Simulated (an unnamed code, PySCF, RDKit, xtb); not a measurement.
# C3H3FMgO2: ranking a sample of isomers, part 2 of 2

Which of a sample of isomers of C3H3FMgO2 is the most stable in the gas at 298.15 K, and what are its properties? The sample is small against all isomers, and the most stable one of this formula need not be in it. One structure proposed beforehand is put among the starts (marked given), to see whether the search confirms or beats it.

xtb, the unnamed code and PySCF; isolated molecules. The steps go on from the part before.

### 12 c282 at CCSD(T)/def2-SVP

The input, input.yaml:

```yaml
crystal:
  periodic: [false, false, false]
  atoms:
    - {symbol: C, position_ang: [-1.283030, 0.166755, 0.045695]}
    - {symbol: C, position_ang: [-0.343289, 1.248646, 0.147258]}
    - {symbol: C, position_ang: [1.087520, 1.163843, 0.244847]}
    - {symbol: F, position_ang: [1.594086, -3.359068, 0.149262]}
    - {symbol: Mg, position_ang: [0.910883, -1.732410, 0.143492]}
    - {symbol: O, position_ang: [-0.919750, -1.071124, 0.031921]}
    - {symbol: O, position_ang: [1.718659, 0.038633, 0.252464]}
    - {symbol: H, position_ang: [-2.354350, 0.401344, -0.023021]}
    - {symbol: H, position_ang: [-0.768517, 2.258829, 0.150817]}
    - {symbol: H, position_ang: [1.668915, 2.093534, 0.316387]}
basis:
  gaussian:
    orbitals: def2-SVP
magnetization:
  spin_polarized: true
  initial_magnetization: 2
correlation:
  method: ccsd_t
  frozen_orbitals: {C: 1, Mg: 1, F: 1, O: 1, H: 0}
scf:
  omitted_lower_state_checks: [cluster_reference]
```

The run is started by

```sh
$ dft run input.yaml --threads 2 --pin off --max-ram 5220MiB --events-out events.jsonl --progress --plain --runs-dir runs
```

Standard output, shortened:

```text
Warning: RAYON_NUM_THREADS=2 ignored (pool sized by the plan → 2); use --threads N
Functional definition: HF
  name "HF"
[...]
1133 factors; integrals over basis functions are off by at most 1.6e-3 eV
[...]
mean field -15342.41015352 eV, -563.8231736827 hartree, gradient 6.8e-6 eV, S^2 2.025660; 3 other end points of the search recorded, 0 dependent functions left out
7 core orbitals not correlated: weight in the atoms' cores, before any rotation towards them, 1.000 or more for the frozen orbitals, at most 0.000 for the correlated occupied ones
reference -15342.41015352 eV, -563.8231736827 hartree; 23, 21 occupied and 87, 89 virtual orbitals, 1133 factors
second order -25.71036039 eV of doubles, -0.00000000 eV of singles
cycle   1  -25.74937053 eV  change   -3.9e-2 eV  update   1.4e-1
[...]
cycle  12  -26.61992024 eV  change    1.1e-6 eV  update   2.5e-5
perturbative correction -0.77157824 eV, -0.0283549773 hartree
Total energy: -15369.80165199 eV, -564.8297926851 hartree
Checks for a lower state left out: cluster_reference
```

Run time: 3.1 min. Hardware: 2 threads of Arm Neoverse V1, shared host; peak memory 1.9 GiB.

### 13 The ranking

Energies in kcal/mol from c017ar; G adds the thermal terms to the CCSD(T)/def2-SVP + MP2/def2-TZVPP - MP2/def2-SVP energy. The columns left of the relaxed level are at the tight-binding geometries, except for labels with r, relaxed at the screening level.

```tsv
label	SMILES	spin	r2SCAN-D4/def2-SVP	PBE0-D4/def2-SVP	HF/def2-SVP	MP2/def2-SVP	CCSD(T)/def2-SVP + MP2/def2-TZVPP - MP2/def2-SVP	G	share at equilibrium	T1
c017ar	[F][Mg]1[O][CH][CH][CH][O]1 ‡	singlet	0.0	0.0	0.0	0.0	0.0	0.0	100.0 %	0.017
c282	[F][Mg]1[O][CH][CH][CH][O]1 ‡	triplet	85.3	67.3	63.8	77.6	73.6	70.3	< 0.1 %	0.019
```

‡ marks the bonded skeleton alone, with all bonds drawn single: no Lewis structure was assigned that passes a check against the bond lengths.

Lowest found: c017ar, `[F][Mg]1[O][CH][CH][CH][O]1` ‡, a singlet. Bond lengths: C1–C2 1.401 Å, C2–C3 1.401 Å, F4–Mg5 1.764 Å, C1–O6 1.264 Å, Mg5–O6 1.949 Å, C3–O7 1.264 Å, Mg5–O7 1.949 Å, C1–H8 1.107 Å, C2–H9 1.090 Å, C3–H10 1.107 Å. Some angles: C1–C2–C3 122.9°, C2–C1–O6 126.3°, C2–C3–O7 126.3°, F4–Mg5–O6 134.0°, F4–Mg5–O7 134.0°, O6–Mg5–O7 92.0°, C1–O6–Mg5 126.2°, C3–O7–Mg5 126.2°, C1–C2–H9 118.5°, C3–C2–H9 118.5°.

```xyz
10

C    -1.3525   -0.0108    0.0021
C    -0.5305    1.1187   -0.0992
C     0.8682    1.0452   -0.0951
F     1.6416   -3.4106    0.3058
Mg    0.8810   -1.8256    0.1619
O    -0.9678   -1.2105    0.1080
O     1.5629   -0.0071   -0.0029
H    -2.4474    0.1539   -0.0114
H    -1.0004    2.0989   -0.1855
H     1.4280    1.9967   -0.1808
```

‡ marks the bonded skeleton alone, with all bonds drawn single: no Lewis structure was assigned that passes a check against the bond lengths.

### 14 Density, orbitals and dipole (PBE0/def2-SVPD)

The input, input.yaml:

```yaml
crystal:
  periodic: [false, false, false]
  atoms:
    - {symbol: C, position_ang: [-1.352530, -0.010772, 0.002109]}
    - {symbol: C, position_ang: [-0.530498, 1.118726, -0.099187]}
    - {symbol: C, position_ang: [0.868205, 1.045197, -0.095107]}
    - {symbol: F, position_ang: [1.641570, -3.410612, 0.305801]}
    - {symbol: Mg, position_ang: [0.880953, -1.825585, 0.161894]}
    - {symbol: O, position_ang: [-0.967752, -1.210462, 0.107998]}
    - {symbol: O, position_ang: [1.562937, -0.007101, -0.002879]}
    - {symbol: H, position_ang: [-2.447363, 0.153901, -0.011444]}
    - {symbol: H, position_ang: [-1.000377, 2.098936, -0.185538]}
    - {symbol: H, position_ang: [1.427954, 1.996671, -0.180849]}
basis:
  gaussian:
    orbitals: def2-SVPD
hamiltonian:
  xc: pbe0
output: {forces: true, orbitals: {seedname: orbitals}}
```

The run is started by

```sh
$ dft run input.yaml --threads 2 --pin off --max-ram 5220MiB --events-out events.jsonl --progress --plain --runs-dir runs
```

Standard output, shortened:

```text
Warning: RAYON_NUM_THREADS=2 ignored (pool sized by the plan → 2); use --threads N
Functional definition: PBE0
  name "PBE0"
[...]
1462 factors; their error is unknown
[...]
mean field -15396.85630209 eV, -565.8240327378 hartree, gradient 2.8e-5 eV, S^2 0.000000; 0 other end points of the search recorded, 0 dependent functions left out
[...]
reference -15396.85634633 eV, -565.8240343636 hartree; 29, 29 occupied and 145, 145 virtual orbitals, 1462 factors
[...]
Atom 5 at    -0.967752    -1.210462     0.107998 Å, force    -0.053663     0.011871     0.000173 eV/Å
Atom 6 at     1.562937    -0.007101    -0.002879 Å, force     0.024332     0.048982    -0.003314 eV/Å
Atom 7 at    -2.447363     0.153901    -0.011444 Å, force     0.062231     0.008731    -0.000083 eV/Å
Atom 8 at    -1.000377     2.098936    -0.185538 Å, force     0.012437    -0.025919     0.002299 eV/Å
Atom 9 at     1.427954     1.996671    -0.180849 Å, force    -0.045946    -0.042849     0.004099 eV/Å
Dipole moment:    -0.478247     0.996669    -0.089787 e Å
```

Run time: 8.1 s. Hardware: 2 threads of Arm Neoverse V1, shared host; peak memory 0.47 GiB.

### 15 Electronic excitations (TD-PBE0/def2-SVPD)

An in-house driver calls PySCF's response routines at TD-PBE0/def2-SVPD; it has no typed input.

Standard output:

```text
coarse grid: 10000 points
cycle   1  E = -565.5163854530  dE =  8.877e-01  |g| = 1.102e+00  |ddm| = 4.662e+00
cycle   2  E = -564.8774330050  dE =  6.390e-01  |g| = 2.150e+00  |ddm| = 3.405e+00
cycle   3  E = -565.7413477708  dE = -8.639e-01  |g| = 1.628e-01  |ddm| = 2.376e+00
cycle   4  E = -565.7465801726  dE = -5.232e-03  |g| = 8.925e-02  |ddm| = 3.498e-01
cycle   5  E = -565.7483397585  dE = -1.760e-03  |g| = 2.507e-02  |ddm| = 1.159e-01
cycle   6  E = -565.7484435758  dE = -1.038e-04  |g| = 5.537e-03  |ddm| = 2.270e-02
cycle   7  E = -565.7484495423  dE = -5.967e-06  |g| = 1.364e-03  |ddm| = 1.002e-02
final grid: 95296 points
cycle   8  E = -565.8240386169  dE = -1.578e-05  |g| = 1.116e-02  |ddm| = 1.053e-01
cycle   9  E = -565.8239725202  dE =  6.610e-05  |g| = 2.132e-02  |ddm| = 3.103e-02
cycle  10  E = -565.8240623545  dE = -8.983e-05  |g| = 6.826e-04  |ddm| = 2.215e-02
cycle  11  E = -565.8240624651  dE = -1.106e-07  |g| = 1.915e-04  |ddm| = 1.539e-03
cycle  12  E = -565.8240624730  dE = -7.880e-09  |g| = 6.005e-05  |ddm| = 3.464e-04
cycle  13  E = -565.8240624735  dE = -5.621e-10  |g| = 2.880e-05  |ddm| = 8.003e-05
converged SCF energy = -565.8240624735

Static polarisability (au): isotropic 58.609, principal 39.326 65.405 71.098

Singlet excitations
state   eV       nm        f      main configurations
  1   4.2430    292.2   0.00123   H-1->L 0.99
  2   4.9738    249.3   0.24707   H->L 0.97
  3   5.5462    223.5   0.00000   H-4->L 0.91
  4   6.0584    204.6   0.00053   H->L+1 0.98
  5   6.2477    198.4   0.00005   H-2->L 1.00
  6   6.2790    197.5   0.00144   H-3->L 1.00
  7   6.7747    183.0   0.02673   H-1->L+1 0.98
  8   6.9458    178.5   0.00000   H-5->L 0.94

Triplet excitations (Tamm-Dancoff, eV): 3.0241 3.8616 5.1729
```

The roots found:

```tsv
excited state	energy (eV)	strength
1	4.243	0.0012
2	4.974	0.2471
3	5.546	0.0000
4	6.058	0.0005
5	6.248	0.0001
6	6.279	0.0014
7	6.775	0.0267
8	6.946	0.0000
```

### 16 NMR shieldings (GIAO PBE0/pcSseg-1)

An in-house driver calls PySCF's response routines at GIAO PBE0/pcSseg-1; it has no typed input.

Standard output:

```text
coarse grid: 10000 points
cycle   1  E = -565.7804480207  dE =  9.557e-01  |g| = 1.175e+00  |ddm| = 3.061e+00
cycle   2  E = -565.2120755107  dE =  5.684e-01  |g| = 2.136e+00  |ddm| = 2.284e+00
cycle   3  E = -566.0125994497  dE = -8.005e-01  |g| = 2.129e-01  |ddm| = 1.717e+00
cycle   4  E = -566.0216855544  dE = -9.086e-03  |g| = 9.679e-02  |ddm| = 2.471e-01
cycle   5  E = -566.0233948683  dE = -1.709e-03  |g| = 2.360e-02  |ddm| = 7.160e-02
cycle   6  E = -566.0234903499  dE = -9.548e-05  |g| = 4.960e-03  |ddm| = 1.732e-02
cycle   7  E = -566.0234948672  dE = -4.517e-06  |g| = 1.416e-03  |ddm| = 4.165e-03
final grid: 95296 points
cycle   8  E = -566.0898131103  dE = -1.576e-05  |g| = 1.278e-02  |ddm| = 1.822e-02
cycle   9  E = -566.0897334496  dE =  7.966e-05  |g| = 2.403e-02  |ddm| = 2.332e-02
cycle  10  E = -566.0898419360  dE = -1.085e-04  |g| = 9.517e-04  |ddm| = 1.720e-02
cycle  11  E = -566.0898421019  dE = -1.659e-07  |g| = 1.919e-04  |ddm| = 9.511e-04
cycle  12  E = -566.0898421097  dE = -7.747e-09  |g| = 5.804e-05  |ddm| = 1.778e-04
cycle  13  E = -566.0898421102  dE = -5.571e-10  |g| = 2.563e-05  |ddm| = 4.970e-05
converged SCF energy = -566.0898421102

GIAO shielding tensors (ppm)
atom      isotropic    diamagn.    paramagn.     s11        s22        s33       span
  0 C       -8.100     244.299    -252.399   -104.715    -22.837    103.252    207.967
  1 C       75.245     260.825    -185.579    -41.830    124.208    143.357    185.187
  2 C       -8.102     244.288    -252.390   -104.717    -22.845    103.255    207.971
  3 F      431.038     474.852     -43.814    403.899    404.916    484.299     80.401
  4 Mg     546.030     708.265    -162.236    500.817    505.494    631.778    130.961
  5 O       -4.487     402.624    -407.111   -259.077   -126.765    372.382    631.459
  6 O       -4.585     402.641    -407.226   -259.282   -126.845    372.371    631.654
  7 H       22.828      27.309      -4.481     19.638     24.189     24.656      5.017
  8 H       25.730      30.923      -5.193     24.107     25.768     27.316      3.208
  9 H       22.827      27.293      -4.466     19.638     24.189     24.655      5.017
```

Isotropic shieldings (absolute, not shifts):

```tsv
atoms	shielding (ppm)
C1	-8.1
C2	75.2
C3	-8.1
F4	431.0
Mg5	546.0
O6	-4.5
O7	-4.6
H8	22.83
H9	25.73
H10	22.83
```

### 17 The cation at the same geometry (PBE0/def2-SVPD)

input.yaml: that of step 14 with these lines changed.

```diff
@@ -16,4 +16,7 @@
     orbitals: def2-SVPD
+total_charge: 1
+magnetization:
+  spin_polarized: true
+  initial_magnetization: 1
 hamiltonian:
   xc: pbe0
-output: {forces: true, orbitals: {seedname: orbitals}}
```

The run is started by

```sh
$ dft run input.yaml --threads 2 --pin off --max-ram 5220MiB --events-out events.jsonl --progress --plain --runs-dir runs
```

Standard output, shortened:

```text
Warning: RAYON_NUM_THREADS=2 ignored (pool sized by the plan → 2); use --threads N
Functional definition: PBE0
  name "PBE0"
[...]
1462 factors; their error is unknown
[...]
mean field -15387.08687736 eV, -565.4650130011 hartree, gradient 1.7e-5 eV, S^2 0.773713; 8 other end points of the search recorded, 0 dependent functions left out
reference -15387.08691978 eV, -565.4650145598 hartree; 29, 28 occupied and 145, 146 virtual orbitals, 1462 factors
Total energy: -15387.08691978 eV, -565.4650145598 hartree
```

Run time: 26 s. Hardware: 2 threads of Arm Neoverse V1, shared host; peak memory 0.65 GiB.

Difference from the parent: 9.77 eV.

### 18 The anion at the same geometry (PBE0/def2-SVPD)

input.yaml: that of step 17 with these lines changed.

```diff
@@ -14,9 +14,6 @@
 basis:
-  gaussian:
-    orbitals: def2-SVPD
-total_charge: 1
-magnetization:
-  spin_polarized: true
-  initial_magnetization: 1
-hamiltonian:
-  xc: pbe0
+  gaussian: {orbitals: def2-SVPD}
+magnetization: {spin_polarized: true, initial_magnetization: 1}
+total_charge: -1
+scf: {lower_state_search: "off"}
+hamiltonian: {xc: {name: PBE0}}
```

The run is started by

```sh
$ dft run input.yaml --threads 2 --pin off --max-ram 5220MiB --events-out events.jsonl --progress --plain --runs-dir runs
```

Standard output, shortened:

```text
Warning: RAYON_NUM_THREADS=2 ignored (pool sized by the plan → 2); use --threads N
Functional definition: PBE0
  name "PBE0"
[...]
1462 factors; their error is unknown
[...]
mean field -15397.16611037 eV, -565.8354179822 hartree, gradient 5.3e-6 eV, S^2 0.774699; 0 other end points of the search recorded, 0 dependent functions left out
reference -15397.16615800 eV, -565.8354197323 hartree; 30, 29 occupied and 144, 145 virtual orbitals, 1462 factors
Total energy: -15397.16615800 eV, -565.8354197323 hartree
Checks for a lower state left out: stability, starts, cluster_reference, orbital_swaps, neighbouring_geometries, increment
```

It took 7.5 s on 2 threads of Arm Neoverse V1, shared host; peak memory 0.54 GiB.

Parent less the species with the added electron: 0.31 eV.

### 19 The triplet at the same geometry (PBE0/def2-SVPD)

input.yaml: that of step 18 with these lines changed.

```diff
@@ -14,6 +14,8 @@
 basis:
-  gaussian: {orbitals: def2-SVPD}
-magnetization: {spin_polarized: true, initial_magnetization: 1}
-total_charge: -1
-scf: {lower_state_search: "off"}
-hamiltonian: {xc: {name: PBE0}}
+  gaussian:
+    orbitals: def2-SVPD
+magnetization:
+  spin_polarized: true
+  initial_magnetization: 2
+hamiltonian:
+  xc: pbe0
```

The run is started by

```sh
$ dft run input.yaml --threads 2 --pin off --max-ram 5220MiB --events-out events.jsonl --progress --plain --runs-dir runs
```

Standard output, shortened:

```text
Warning: RAYON_NUM_THREADS=2 ignored (pool sized by the plan → 2); use --threads N
Functional definition: PBE0
  name "PBE0"
[...]
1462 factors; their error is unknown
[...]
mean field -15393.83144010 eV, -565.7128711099 hartree, gradient 1.5e-5 eV, S^2 2.007338; 2 other end points of the search recorded, 0 dependent functions left out
reference -15393.83148138 eV, -565.7128726268 hartree; 30, 28 occupied and 144, 146 virtual orbitals, 1462 factors
Total energy: -15393.83148138 eV, -565.7128726268 hartree
```

Wall time 13 s (2 threads of Arm Neoverse V1, shared host); peak memory 0.61 GiB.

It lies 3.02 eV above the singlet.

### 20 What came out

What follows sums up all 2 parts.

```
                                           quantity                                                                             value
                             lowest structure found                                            [F][Mg]1[O][CH][CH][CH][O]1 ‡, singlet
                                      next finalist                 [F][Mg]1[O][CH][CH][CH][O]1 ‡, triplet, 70.3 kcal/mol higher in G
          share at equilibrium, among the finalists                                                                           100.0 %
                                             funnel  8 starts, 5 minima at GFN2-xTB, 6 screening runs, 1 rescued, 3 relaxed, 2 ranked
                     dipole moment (PBE0/def2-SVPD)                                                                            5.33 D
                       HOMO energy (PBE0/def2-SVPD)                                                                          -7.68 eV
                       LUMO energy (PBE0/def2-SVPD)                                                                          -2.28 eV
                     HOMO–LUMO gap (PBE0/def2-SVPD)                                                                           5.40 eV
              lowest excitation (TD-PBE0/def2-SVPD)                                                               4.24 eV (f = 0.001)
       strongest of the states computed, same level                                                               4.97 eV (f = 0.247)
lowest triplet excitation, same level, Tamm-Dancoff                                                                           3.02 eV
                         vertical ionisation energy                                                                           9.77 eV
                         vertical electron affinity                                                                           0.31 eV
                      vertical triplet less singlet                                                                          +3.02 eV
```

In words: `[F][Mg]1[O][CH][CH][CH][O]1` ‡ comes out lowest. The margin of 70.3 kcal/mol over the next finalist is beyond the usual error of the last level; it says nothing of structures that weren't ranked. r2SCAN-D4/def2-SVP, PBE0-D4/def2-SVP, HF/def2-SVP and MP2/def2-SVP already put its bonding pattern lowest among the structures in one piece. The structure proposed beforehand is the winner. Lowest found is not proven lowest: the search is finite, and each finalist counts with one conformer. Only 1 drawn pattern was tried, so whole families of isomers are missing, and the result ranks this sample alone. Bonds to the alkali or alkaline-earth atom are largely ionic, and its place along soft bends is ill-defined.

‡ marks the bonded skeleton alone, with all bonds drawn single: no Lewis structure was assigned that passes a check against the bond lengths.
